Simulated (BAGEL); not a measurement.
# SiSe (SMILES [Si][Se]): FCI/STO-3G (density fitting with cc-pvqz-jkfit)

What is the vertical electron affinity of SiSe at FCI/STO-3G (density fitting with cc-pvqz-jkfit)? 

The calculation is run with BAGEL 1.2.2.

7 further runs of the same task are left out: 3 that didn't finish, 4 set aside as unsound or not needed.

### 1 Starting point

SiSe has 2 atoms, charge 0, and is taken as a singlet. SMILES: `[Si][Se]`. Geometry: relaxed at PBE0-D4/def2-TZVP.

Bond lengths: Si1–Se2 2.062 Å.

### 2 The energy at FCI/STO-3G (density fitting with cc-pvqz-jkfit)

The input, input.json:

```json
{ "bagel" : [

{
  "title" : "molecule",
  "basis" : "sto-3g",
  "df_basis" : "cc-pvqz-jkfit",
  "angstrom" : true,
  "geometry" : [
    { "atom" : "Si", "xyz" : [       0.000000,       0.000000,       0.031440 ] },
    { "atom" : "Se", "xyz" : [       0.000000,       0.000000,       2.093090 ] }
  ]
},

{ "title" : "hf" },

{ "title" : "fci", "nstate" : 1, "ncore" : 14 }

]}
```

Run with:

```bash
$ BAGEL_NUM_THREADS=1 BAGEL input.json > input.out
```

Standard output:

```text
* using 1 threads per process

  ===============================================================
  ===============================================================

  *** Geometry ***

  { "atom" : "Si", "xyz" : [      0.000000,      0.000000,      0.059413 ] },
  { "atom" : "Se", "xyz" : [      0.000000,      0.000000,      3.955367 ] },

  Number of auxiliary basis functions:      366

  Since a DF basis is specified, we compute 2- and 3-index integrals:
    o Being stored without compression. Storage requirement is 0.002 GB

  Number of basis functions:       27
  Number of electrons      :       48

    * METHOD: MOLECULE                             0.07

  *** RHF ***

  === Nuclear Repulsion ===
   122.1780381146

      * DIIS with orbital gradients will be used.

  === RHF iteration (sto-3g) ===
      0      -2659.02294860          0.01650104           0.01
      1      -2659.02721580          0.02155910           0.01
      2      -2659.14187464          0.00085177           0.01
[... 5 lines of this table left out ...]
      8      -2659.14214473          0.00000000           0.01
    * SCF iteration converged.

    * Permanent dipole moment:
           (    0.000000,    -0.000000,     1.372111) a.u.

    * METHOD: HF                                   0.14

  ---------------------------
        FCI calculation
  ---------------------------

  Performs exactly the same way as Knowles & Handy 1984 CPL

  o alpha-beta strings
      length:           572
  o size of the space
      determinant space:  81796
      spin-adapted space: 26026

  o single displacement lists (alpha)
      length:         11440
  o single displacement lists (beta)
      length:         11440

     guess   0:   closed 1111111111...        open .............

  === FCI iteration ===

      0  0     -2659.14214473     1.04e-03      0.13
      1  0     -2659.21015195     6.19e-04      0.13
      2  0     -2659.22716876     2.63e-04      0.12
[... 15 lines of this table left out ...]
     18  0 *   -2659.23176377     5.71e-11      0.12

     * ci vector, state   0, <S^2> = 0.0000
       2222222222...    -0.9412310745
       22222222.22..     0.0943177759
       222222222..2.     0.0943177759
       222222.222.2.     0.0656830375
       222222.2222..     0.0656830375
       22222222abba.    -0.0627368996
       22222222baab.    -0.0627368996
       22222222bbaa.     0.0589021471
       22222222aabb.     0.0589021471
       22222222a2b..    -0.0540400951
       22222222b2a..    -0.0540400951
       222222222b.a.     0.0540400951
       222222222a.b.     0.0540400951
       2222222.22..2     0.0532718205

    * METHOD: FCI                                  2.45

  ===============================================================
```

It took 2.8 s on 1 thread of Arm Neoverse V2, shared host; peak memory 0.18 GiB.

### 3 The doublet anion, same level

The input, job.json:

```json
{ "bagel": [

{
  "title": "molecule",
  "basis": "sto-3g",
  "df_basis": "cc-pvqz-jkfit",
  "angstrom": "true",
  "geometry": [
    { "atom": "Si", "xyz": [       0.000000,       0.000000,       0.031440 ] },
    { "atom": "Se", "xyz": [       0.000000,       0.000000,       2.093090 ] }
  ]
},

{ "title": "hf" },

{ "title": "fci", "nstate": 1, "charge": -1, "ncore": 14, "nspin": 1 }

]}
```

Run with:

```bash
$ BAGEL_NUM_THREADS=1 BAGEL job.json > job.out
```

Standard output:

```text
* using 1 threads per process

  ===============================================================
  ===============================================================

  *** Geometry ***

  { "atom" : "Si", "xyz" : [      0.000000,      0.000000,      0.059413 ] },
  { "atom" : "Se", "xyz" : [      0.000000,      0.000000,      3.955367 ] },

  Number of auxiliary basis functions:      366

  Since a DF basis is specified, we compute 2- and 3-index integrals:
    o Being stored without compression. Storage requirement is 0.002 GB

  Number of basis functions:       27
  Number of electrons      :       48

    * METHOD: MOLECULE                             0.07

  *** RHF ***

  === Nuclear Repulsion ===
   122.1780381146

      * DIIS with orbital gradients will be used.

  === RHF iteration (sto-3g) ===
      0      -2659.02294860          0.01650104           0.01
      1      -2659.02721580          0.02155910           0.01
      2      -2659.14187464          0.00085177           0.01
      3      -2659.14213536          0.00009100           0.01
      4      -2659.14214311          0.00004408           0.01
      5      -2659.14214466          0.00000891           0.01
      6      -2659.14214473          0.00000025           0.01
      7      -2659.14214473          0.00000002           0.01
      8      -2659.14214473          0.00000000           0.01
    * SCF iteration converged.

    * Permanent dipole moment:
           (    0.000000,    -0.000000,     1.372111) a.u.

    * METHOD: HF                                   0.17

  ---------------------------
        FCI calculation
  ---------------------------

  Performs exactly the same way as Knowles & Handy 1984 CPL

  o alpha-beta strings
      length:           364
  o size of the space
      determinant space:  22308
      spin-adapted space: 13013

  o single displacement lists (alpha)
      length:          2574
  o single displacement lists (beta)
      length:         11440

     guess   0:   closed 1111111111...        open ...........1.

  === FCI iteration ===

      0  0     -2658.94076235     1.80e-03      0.04
      1  0     -2658.98832663     9.55e-04      0.04
      2  0     -2659.00211090     4.07e-04      0.04
      3  0     -2659.00410848     1.84e-04      0.04
      4  0     -2659.00462228     1.00e-04      0.04
      5  0     -2659.00475266     4.29e-05      0.04
      6  0     -2659.00477656     1.42e-05      0.04
      7  0     -2659.00477882     4.70e-06      0.04
      8  0     -2659.00477908     2.12e-06      0.04
      9  0     -2659.00477914     9.88e-07      0.04
     10  0     -2659.00477915     5.77e-07      0.04
     11  0     -2659.00477916     1.88e-07      0.04
     12  0     -2659.00477916     6.51e-08      0.04
     13  0     -2659.00477916     2.50e-08      0.04
     14  0     -2659.00477916     9.93e-09      0.04
     15  0     -2659.00477916     3.62e-09      0.04
     16  0     -2659.00477916     1.24e-09      0.04
     17  0     -2659.00477916     3.83e-10      0.04
     18  0     -2659.00477916     1.51e-10      0.04
     19  0 *   -2659.00477916     5.11e-11      0.04

     * ci vector, state   0, <S^2> = 0.7500
       2222222222.a.     0.9639511385
       222222222a.2.     0.0922918635
       22222222.22a.    -0.0783766029
       222222.2222a.    -0.0677522875
       2222222.22.a2     0.0523623018

    * METHOD: FCI                                  0.77

  ===============================================================
```

It took 1.2 s on 1 thread of Arm Neoverse V2, shared host.

### 4 Results

At FCI/STO-3G (density fitting with cc-pvqz-jkfit), 14 core orbitals frozen:

| quantity | value |
| --- | --- |
| singlet SiSe: total energy | -2659.23176 Eh |
| doublet anion: total energy | -2659.00478 Eh |
| vertical electron affinity (to the doublet anion) | -6.177 eV |

In words: The anion lies 6.18 eV (596 kJ/mol) above the neutral: the electron isn't bound at this level, and such a value depends on the basis. Without diffuse functions anions come out too high. In a minimal basis such a difference can be off by several eV, whatever the method.
